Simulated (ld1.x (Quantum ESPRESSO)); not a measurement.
# Pm: generating and testing a TM potential

Task: generate the file, and judge it by its errors in other configurations, its logarithmic derivatives, its ghosts and its cutoff.

The numbers are computed with ld1.x (Quantum ESPRESSO) 7.5 (PBE, scalar-relativistic, spin-unpolarised reference atom).

## 1. The atom and the settings

Typed settings, in words:

| Item | Value |
| --- | --- |
| element | promethium (Pm, Z = 61) |
| type | norm-conserving Troullier–Martins (Kleinman–Bylander form) |
| frozen core | [Xe] |
| valence charge | 7 |
| reference configuration | 4f5 5d0 6s2 6p0 |
| partial waves | 6p (bound, empty): rc 4.20 bohr; 5d (bound, empty): rc 2.40 bohr; 4f (bound): rc 1.55 bohr; 6s (bound): rc 4.10 bohr |
| local potential | the s channel |
| core correction | a·sin(br)/r model core inside 1.55 bohr |

The outer shells as boxes (Hund's rule for the drawing; the calculation is spin-unpolarised):

```
[Xe] core
4f [↑ ][↑ ][↑ ][↑ ][↑ ][  ][  ]
5d [  ][  ][  ][  ][  ]
6s [↑↓]
6p [  ][  ][  ]
```

The nodes and maxima of the atom's own shells, from an earlier all-electron run, set the scale for the radii.

All-electron outer shells of the reference configuration (PBE, scalar-relativistic, ld1.x):

| shell | level (eV) | outermost node (bohr) | outermost maximum (bohr) |
| --- | --- | --- | --- |
| 5s | -41.87 | 0.70 | 1.29 |
| 5p | -22.67 | 0.75 | 1.46 |
| 6s | -3.54 | 1.74 | 3.72 |
| 4f | -2.15 | – | 0.64 |
| 5d | -1.80 | 0.86 | 2.20 |
| 6p | -1.22 | 2.10 | 5.02 |

## 2. Generation

Contents of Pm.in:

```
 &input
   title='Pm', zed=61., rel=1, dft='PBE', iswitch=3,
   config='[Xe] 4f5 5d0 6s2 6p0',
   nld=4, rlderiv=4.55, eminld=-2.0, emaxld=5.0, deld=0.02
 /
 &inputp
   pseudotype=2, tm=.true., lloc=0,
   nlcc=.true., rcore=1.55,
   file_pseudopw='Pm.UPF', file_wfcaegen='ae.wfc', file_wfcncgen='nc.wfc', file_beta='beta', file_chi='chi'
 /
4
6P  2  1   0.00   0.00  4.20  4.20  0.0
5D  3  2   0.00   0.00  2.40  2.40  0.0
4F  4  3   5.00   0.00  1.55  1.55  0.0
6S  1  0   2.00   0.00  4.10  4.10  0.0
 &test
   configts(1)='4f5 5d0 6s2 6p0'
 /
```

Command:

```
$ ld1.x < Pm.in > Pm.out
```

What the program wrote to Pm.out (without the banner and most projector matrices):

```text
     Program LD1 v.7.5
     --------------------------- All-electron run ----------------------------

     Pm
     scalar relativistic calculation

     atomic number is 61.00
     dft =PBE   lsd =0 sic =0 latt =0  beta=0.20 tr2=1.0E-14
     Exchange-correlation= PBE
                           (   1   4   3   4   0   0   0)
     mesh =1259 r(mesh) = 100.89962 a.u. xmin = -7.00 dx = 0.01250
     1 Ry =  13.60569312 eV, c = 137.03599908

     n l     nl                  e(Ry)          e(Ha)          e(eV)
     1 0     1S 1( 2.00)     -3309.2406     -1654.6203    -45024.5119
     2 0     2S 1( 2.00)      -538.0379      -269.0189     -7320.3782
     2 1     2P 1( 6.00)      -480.4554      -240.2277     -6536.9290
     3 0     3S 1( 2.00)      -117.3281       -58.6640     -1596.3299
     3 1     3P 1( 6.00)       -99.2502       -49.6251     -1350.3677
     4 0     4S 1( 2.00)       -23.3280       -11.6640      -317.3940
     4 1     4P 1( 6.00)       -17.3969        -8.6985      -236.6970
     3 2     3D 1(10.00)       -74.4846       -37.2423     -1013.4152
     5 0     5S 1( 2.00)        -3.0775        -1.5388       -41.8717
     5 1     5P 1( 6.00)        -1.6663        -0.8331       -22.6710
     4 2     4D 1(10.00)        -9.0225        -4.5113      -122.7576
     4 3     4F 1( 5.00)        -0.1582        -0.0791        -2.1523
     5 2     5D 1( 0.00)        -0.1325        -0.0662        -1.8027
     6 0     6S 1( 2.00)        -0.2603        -0.1302        -3.5419
     6 1     6P 1( 0.00)        -0.0897        -0.0448        -1.2198

     final scf error:  5.3E-15 reached in  32 iterations

     Etot =  -20041.139296 Ry,  -10020.569648 Ha, -272673.591103 eV

     Ekin =   21377.325812 Ry,   10688.662906 Ha,  290853.334783 eV
     Encl =  -48731.525912 Ry,  -24365.762956 Ha, -663026.186974 eV
     Eh   =    7770.315099 Ry,    3885.157549 Ha,  105720.522701 eV
     Exc  =    -457.254295 Ry,    -228.627147 Ha,   -6221.261614 eV

     normalization and overlap integrals

     s(1S/1S) =  1.000000  <r> =   0.0232  <r2> =    0.0007  r(max) =   0.0148
     s(2S/2S) =  1.000000  <r> =   0.0990  <r2> =    0.0116  r(max) =   0.0843
     s(2P/2P) =  1.000000  <r> =   0.0871  <r2> =    0.0093  r(max) =   0.0673
     s(3S/3S) =  1.000000  <r> =   0.2605  <r2> =    0.0775  r(max) =   0.2379
     s(3P/3P) =  1.000000  <r> =   0.2588  <r2> =    0.0776  r(max) =   0.2350
     s(4S/4S) =  1.000000  <r> =   0.5929  <r2> =    0.3966  r(max) =   0.5497
     s(4P/4P) =  1.000000  <r> =   0.6278  <r2> =    0.4481  r(max) =   0.5779
     s(3D/3D) =  1.000000  <r> =   0.2362  <r2> =    0.0657  r(max) =   0.1924
     s(5S/5S) =  1.000000  <r> =   1.4405  <r2> =    2.3351  r(max) =   1.2861
     s(5P/5P) =  1.000000  <r> =   1.6938  <r2> =    3.2647  r(max) =   1.4574
     s(4D/4D) =  1.000000  <r> =   0.6882  <r2> =    0.5498  r(max) =   0.6000
     s(4F/4F) =  1.000000  <r> =   1.0687  <r2> =    1.6306  r(max) =   0.6387
     s(5D/5D) =  1.000000  <r> =   3.3295  <r2> =   13.9176  r(max) =   2.2015
     s(6S/6S) =  1.000000  <r> =   4.3769  <r2> =   21.7639  r(max) =   3.7215
     s(6P/6P) =  1.000000  <r> =   6.1009  <r2> =   42.8032  r(max) =   5.0235

     ------------------------ End of All-electron run ------------------------

     --------------------- Generating NC pseudopotential ---------------------

      Generating local pot.: lloc=0, matching radius rcloc =   4.1000

      Computing core charge for nlcc:

       r > 1.55 : true rho core
       r < 1.55 : rho core = a sin(br)/r    a=   6.15  b=   1.53

      Integrated core pseudo-charge :  10.47

      Wfc   6P  rcut= 4.217  Using Troullier-Martins method

      Wfc   5D  rcut= 2.373  Using Troullier-Martins method

      Wfc   4F  rcut= 1.551  Using Troullier-Martins method

     ------------------- End of pseudopotential generation -------------------

     [... the all-electron block is printed once more ...]


     Computing logarithmic derivative in   4.57403

       Warning: n=4, l=3 expected 0 nodes, found 1
       Setting wfc to zero for this iteration
       (This warning will only be printed once per wavefunction)

     Computing logarithmic derivative in   4.57403
     Computing the partial wave expansion
       no projector for channel:   0
     R is outside the sphere for l=    1 j= 0.00
     R is outside the sphere for l=    2 j= 0.00
     R is outside the sphere for l=    3 j= 0.00

     ---------------------- Testing the pseudopotential ----------------------

     Pm
     scalar relativistic calculation

     atomic number is 61.00   valence charge is  7.00
     dft =PBE   lsd =0 sic =0 latt =0  beta=0.20 tr2=1.0E-14
     mesh =1259 r(mesh) = 100.89962 xmin = -7.00 dx = 0.01250

     n l     nl             e AE (Ry)        e PS (Ry)    De AE-PS (Ry)
     4 3     4F   1( 5.00)       -0.15819       -0.15818       -0.00000
     3 2     5D   1( 0.00)       -0.13249       -0.13249       -0.00000
     1 0     6S   1( 2.00)       -0.26032       -0.26032        0.00000
     2 1     6P   1( 0.00)       -0.08965       -0.08965       -0.00000

     eps = 7.2E-15  iter = 14

     Etot =  -20041.139296 Ry,  -10020.569648 Ha, -272673.591103 eV
     Etotps =   -38.483790 Ry,     -19.241895 Ha,    -523.598631 eV

     Ekin =     103.736681 Ry,      51.868340 Ha,    1411.409442 eV
     Encl =     -40.921357 Ry,     -20.460678 Ha,    -556.763423 eV
     Ehrt =      27.100280 Ry,      13.550140 Ha,     368.718093 eV
     Ecxc =     -20.664342 Ry,     -10.332171 Ha,    -281.152696 eV
     (Ecc =     -11.036136 Ry,      -5.518068 Ha,    -150.154281 eV)
     Epseu=    -107.735051 Ry,     -53.867526 Ha,   -1465.810046 eV

     ---------------------- End of pseudopotential test ----------------------
```

It took 2.8 s on 1 thread of Neoverse-N1, shared host. (Generation and the later configuration tests together.)

Partial waves on a coarse radial grid (AE all-electron, PS pseudo):

```csv
r (bohr),6p AE,6p PS
0.210,-0.0650,0.0013
0.420,0.0907,0.0051
0.630,0.0619,0.0114
0.840,-0.0589,0.0204
1.050,-0.1480,0.0319
1.260,-0.1803,0.0462
1.470,-0.1666,0.0633
1.680,-0.1231,0.0832
1.890,-0.0639,0.1060
2.100,0.0015,0.1317
2.310,0.0669,0.1601
2.520,0.1291,0.1910
2.730,0.1861,0.2239
2.940,0.2373,0.2580
3.150,0.2824,0.2923
3.360,0.3216,0.3255
3.570,0.3550,0.3561
3.780,0.3829,0.3831
3.990,0.4053,0.4054
4.200,0.4228,0.4228
4.410,0.4354,0.4354
4.620,0.4438,0.4438
4.830,0.4482,0.4482
5.040,0.4491,0.4491
5.250,0.4471,0.4471
5.460,0.4425,0.4425
```

[end of part 1 of 2]
